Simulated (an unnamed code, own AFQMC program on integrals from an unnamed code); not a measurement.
# The tellurium atom (quintet): quantum Monte Carlo beside coupled cluster, def2-SVP, part 3 of 3

unnamed code, Gaussian basis, and an in-house AFQMC program on its integrals; all values are calculated; def2-SVP, frozen cores. Earlier steps stand in the parts before.

## (26) Free-projection AFQMC, CISD trial on UHF (settings varied)

It reads the integrals that the CCSD(T) run on this determinant wrote.

The run is started by

```
afqmc ham --method free --trial cisd --walkers 50 --time-step 0.05 --max-blocks 120 --target-error 0.00058 --factor-cut 0.0001 --seed 8091 --times 0.0,0.4,0.8,1.6,2.4 --taylor-order 8
```

Standard output:

```text
orbitals 17  electrons 5 1  factors 97 of 146
reference energy -266.64536127 Eh
CCSD correlation -0.07852532 Eh in 8 cycles, weight of the determinant in the CISD state 0.9382
repeat  energy at the last time / Eh  error
    10  -266.725346  0.000140
    20  -266.725297  0.000091
    30  -266.725267  0.000067
time / (1/Eh)  energy / Eh  error  mean overlap
  0.00  -266.723862  0.000029  1.0659
  0.40  -266.724745  0.000065  1.0638
  0.80  -266.725236  0.000083  1.0619
  1.60  -266.725354  0.000091  1.0748
  2.40  -266.725273  0.000065  1.0833
energy -266.725273 +/- 0.000065 Eh
```

Energy -7257.9644 ± 0.0018 eV. Caveats: remainder of the start not in the error.

## (27) Free-projection AFQMC, first-order trial on UHF (settings varied)

It reads the integrals that the CCSD(T) run on this determinant wrote.

The run is started by

```
afqmc ham --method free --trial mp1 --walkers 200 --time-step 0.05 --max-blocks 30 --target-error 0.00058 --factor-cut 1e-05 --seed 7871 --times 0.0,0.2,0.4,0.8,1.2 --taylor-order 8
```

Standard output:

```text
orbitals 17  electrons 5 1  factors 99 of 146
reference energy -266.64536127 Eh
CCSD correlation -0.07852509 Eh in 8 cycles, weight of the determinant in the CISD state 0.9382
repeat  energy at the last time / Eh  error
    10  -266.725213  0.000278
    20  -266.725209  0.000157
    30  -266.725243  0.000141
time / (1/Eh)  energy / Eh  error  mean overlap
  0.00  -266.723907  0.000124  1.0536
  0.20  -266.724466  0.000137  1.0510
  0.40  -266.724735  0.000115  1.0512
  0.80  -266.725072  0.000147  1.0509
  1.20  -266.725243  0.000141  1.0512
energy -266.725243 +/- 0.000141 Eh
```

Energy -7257.9636 ± 0.0038 eV. Caveats: remainder of the start not in the error.

## (28) Phaseless AFQMC, single-determinant trial on UHF (settings varied)

It reads the integrals that the CCSD(T) run on this determinant wrote.

The run is started by

```
afqmc ham --method phaseless --trial hf --walkers 40 --populations 1 --least-time 40 --time-step 0.005 --steps-per-block 10 --equilibration-blocks 0 --max-blocks 30 --target-error 0.00058 --factor-cut 1e-05 --start spin_pure --seed 8377 --taylor-order 6
```

Standard output:

```text
orbitals 17  electrons 5 1  factors 99 of 146
reference energy -266.64536127 Eh
CCSD correlation -0.07852509 Eh in 8 cycles, weight of the determinant in the CISD state 0.9382
energy of the start -266.645361 Eh
 block  time / (1/Eh)  mean weight  energy / Eh
     1     0.050  1.0003  -266.650674
     2     0.100  1.0006  -266.654794
     3     0.150  0.9990  -266.661593
     4     0.200  1.0008  -266.667119
     5     0.250  0.9997  -266.674934
     6     0.300  1.0006  -266.674960
     7     0.350  1.0008  -266.677133
     8     0.400  0.9990  -266.676308
     9     0.450  0.9997  -266.682048
    10     0.500  1.0011  -266.682780
    11     0.550  1.0006  -266.685323
    12     0.600  1.0001  -266.694457
    13     0.650  1.0005  -266.696312
    14     0.700  1.0009  -266.701131
    15     0.750  1.0007  -266.702492
    16     0.800  1.0001  -266.699239
    17     0.850  0.9998  -266.696575
    18     0.900  1.0003  -266.699628
    19     0.950  1.0003  -266.698937
    20     1.000  0.9991  -266.699273
    21     1.050  1.0000  -266.698065
    22     1.100  0.9997  -266.701689
    23     1.150  1.0004  -266.706545
    24     1.200  0.9998  -266.710450
    25     1.250  1.0016  -266.716889
    26     1.300  0.9991  -266.707731
    27     1.350  1.0007  -266.709316
    28     1.400  1.0002  -266.713126
    29     1.450  1.0001  -266.715401
    30     1.500  1.0002  -266.715630
blocks merged  error / Eh  count
     1  0.003350  30
     2  0.004784  15
energy -266.692353 +/- 0.003350 Eh
```

Energy -7257.0686 ± 0.0912 eV. The run doesn't count as converged. Caveats: constraint bias not in the error; error not settled; halves of the run differ; error above the target.

## (29) All levels side by side

On the ROHF determinant, counted from full CI (exact for this spin and basis):

```
                                                             level  energy (eV)  from full CI (meV)  statistical error (meV)
                                                                HF   -7255.7548             +2185.0                                  
                                                               MP2   -7257.5306              +409.2                                  
                                                              CCSD   -7257.8974               +42.4                                  
                                                           CCSD(T)   -7257.9273               +12.5                                  
                                                          CCSDT(Q)   -7257.9387                +1.1                                  
                                                            CCSDTQ   -7257.9399                -0.1                                  
                                                           full CI   -7257.9398                 0.0                                  
              Phaseless AFQMC, CISD trial, step 0.005, 200 walkers   -7257.9393                +0.5                      2.3
Phaseless AFQMC, single-determinant trial, step 0.005, 400 walkers   -7257.9152               +24.6                     21.3
         Free-projection AFQMC, CISD trial, step 0.03, 200 walkers   -7257.9400                -0.2                      1.3
          Free-projection AFQMC, CISD trial, step 0.05, 50 walkers   -7257.9412                -1.5                      2.3
  Free-projection AFQMC, first-order trial, step 0.05, 200 walkers   -7257.9413                -1.5                      4.1
```

The full CI on restricted orbitals is not used as the yardstick for these unrestricted rows.

On the UHF determinant, counted from CCSDTQ (a yardstick, not exact):

```
                                                             level  energy (eV)  from CCSDTQ (meV)  statistical error (meV)
                                                                HF   -7255.7899            +2179.2                                  
                                                               MP2   -7257.5590             +410.1                                  
                                                              CCSD   -7257.9267              +42.4                                  
                                                           CCSD(T)   -7257.9565              +12.6                                  
                                                          CCSDT(Q)   -7257.9679               +1.2                                  
                                                            CCSDTQ   -7257.9691                0.0                                  
              Phaseless AFQMC, CISD trial, step 0.005, 200 walkers   -7257.9660               +3.1                      1.3
Phaseless AFQMC, single-determinant trial, step 0.005, 400 walkers   -7258.0042              -35.1                     22.0
         Free-projection AFQMC, CISD trial, step 0.03, 200 walkers   -7257.9675               +1.6                      1.2
          Free-projection AFQMC, CISD trial, step 0.05, 50 walkers   -7257.9644               +4.7                      1.8
  Free-projection AFQMC, first-order trial, step 0.05, 200 walkers   -7257.9636               +5.5                      3.8
```

The functionals' totals stand on their own zeros and serve differences with other points: PBE -7282.555 eV; r2SCAN -7285.236 eV; PBE0 -7282.919 eV; B3LYP -7284.895 eV; wB97M-V -7281.821 eV; B2PLYP -7274.724 eV.

## (30) Outcome

The summary covers parts 1 to 3.

```
                                                      quantity             value
                                  CCSD(T) on ROHF from full CI         +12.5 meV
              Phaseless AFQMC, CISD trial on ROHF from full CI    +0.5 ± 2.3 meV
Phaseless AFQMC, single-determinant trial on ROHF from full CI  +24.6 ± 21.3 meV
        Free-projection AFQMC, CISD trial on ROHF from full CI    -0.2 ± 1.3 meV
                                    CCSD(T) on UHF from CCSDTQ         +12.6 meV
                Phaseless AFQMC, CISD trial on UHF from CCSDTQ    +3.1 ± 1.3 meV
  Phaseless AFQMC, single-determinant trial on UHF from CCSDTQ  -35.1 ± 22.0 meV
          Free-projection AFQMC, CISD trial on UHF from CCSDTQ    +1.6 ± 1.2 meV
```

What this shows: On ROHF the phaseless walk with the CISD trial lies +0.5 meV from full CI, within three error bars. Free projection has no constraint; at the last time it gives -0.2 ± 1.3 meV. On UHF the phaseless walk with the CISD trial lies +3.1 meV from CCSDTQ, within three error bars. Free projection has no constraint; at the last time it gives +1.6 ± 1.2 meV, and from a start that isn't spin pure other spins can mix in. Error bars are statistical and leave out the constraint, the time step and what remains of the start. Te carries a core potential, and spin-orbit coupling is left out.
